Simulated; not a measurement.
This script for a ladder of methods at one geometry of FGeH₅OSi, SMILES [F][GeH2][O][SiH3] with the program, Python API holds a mistake.

The script, `fgeh5osi.py`:
```python
"""One geometry of FGeH5OSi, method by method."""

import dft as az
from ase import Atoms

atoms = Atoms(["F", "Ge", "O", "Si", "H", "H", "H", "H", "H"], positions=[
    (-0.5821, 2.1308, -1.9785),
    (-0.5812, 0.7005, -1.036),
    (0.6665, 0.8563, 0.1989),
    (0.7395, -0.6168, 1.0792),
    (-0.2635, -0.5005, -1.9889),
    (-1.9577, 0.5069, -0.361),
    (1.7171, -0.5884, 2.1402),
    (-0.6124, -0.7993, 1.7065),
    (0.9622, -1.7357, 0.2226),
])
geometry = az.Crystal.molecule_from_ase(atoms)

calc = (
    geometry.calculation()
    .basis(gaussian="def2-SVP")
    .charge(0.5)
)

methods = ["mp2", "ccsd", "ccsd_t"]
reports = [calc.correlation(m).run().report for m in methods]
print(f"Hartree-Fock reference {reports[0]['reference_energy_ev'] / 27.211386246:.6f} Ha")
best = reports[-1]["free_energy_ev"] - reports[-1]["reference_energy_ev"]
for method, each in zip(methods, reports):
    gained = each["free_energy_ev"] - each["reference_energy_ev"]
    print(f"{method:8s} total {each['free_energy_ev'] / 27.211386246:.6f} Ha  correlation {gained:9.4f} eV  ({100 * gained / best:.1f} % of the last)")
```

`python fgeh5osi.py` gives:
```text
Traceback (most recent call last):
  File "fgeh5osi.py", line 26, in <module>
    reports = [calc.correlation(m).run().report for m in methods]
               ~~~~~~~~~~~~~~~~~~~~~~~^^
  ...
dft.RefusalError: invalid value for `total_charge`: a molecule in open space takes a whole number
```
(Library frames cut from the traceback.)

Find the fault and give the corrected script.

The fault: a molecule's charge must be whole. The change:

```diff
--- before
+++ after
@@ -18,7 +18,3 @@
 
-calc = (
-    geometry.calculation()
-    .basis(gaussian="def2-SVP")
-    .charge(0.5)
-)
+calc = geometry.calculation().basis(gaussian="def2-SVP")
```

The mended script runs so:

`python fgeh5osi.py` gives:
```text
Hartree-Fock reference -2541.089177 Ha
mp2      total -2541.796148 Ha  correlation  -19.2377 eV  (94.2 % of the last)
ccsd     total -2541.823268 Ha  correlation  -19.9756 eV  (97.8 % of the last)
ccsd_t   total -2541.839839 Ha  correlation  -20.4265 eV  (100.0 % of the last)
```

What to keep in mind:
- Total energies depend on the basis set; only differences at equal settings carry meaning.
- The geometry is a force-field or estimated start, not a minimum of this method, and the basis set is short of its limit. A lower total doesn't mark the better method: functionals have no common bound, and MP2 and coupled cluster aren't variational.
- Inner cores stay frozen; a filled d shell under the valence of the heavier atoms is correlated with it.
- The whole script took 28 s on 1 thread of Arm Neoverse V1, on a shared host, peak memory 0.5 GiB.

(Lines on the test bed's own set-up are left out of the output.)
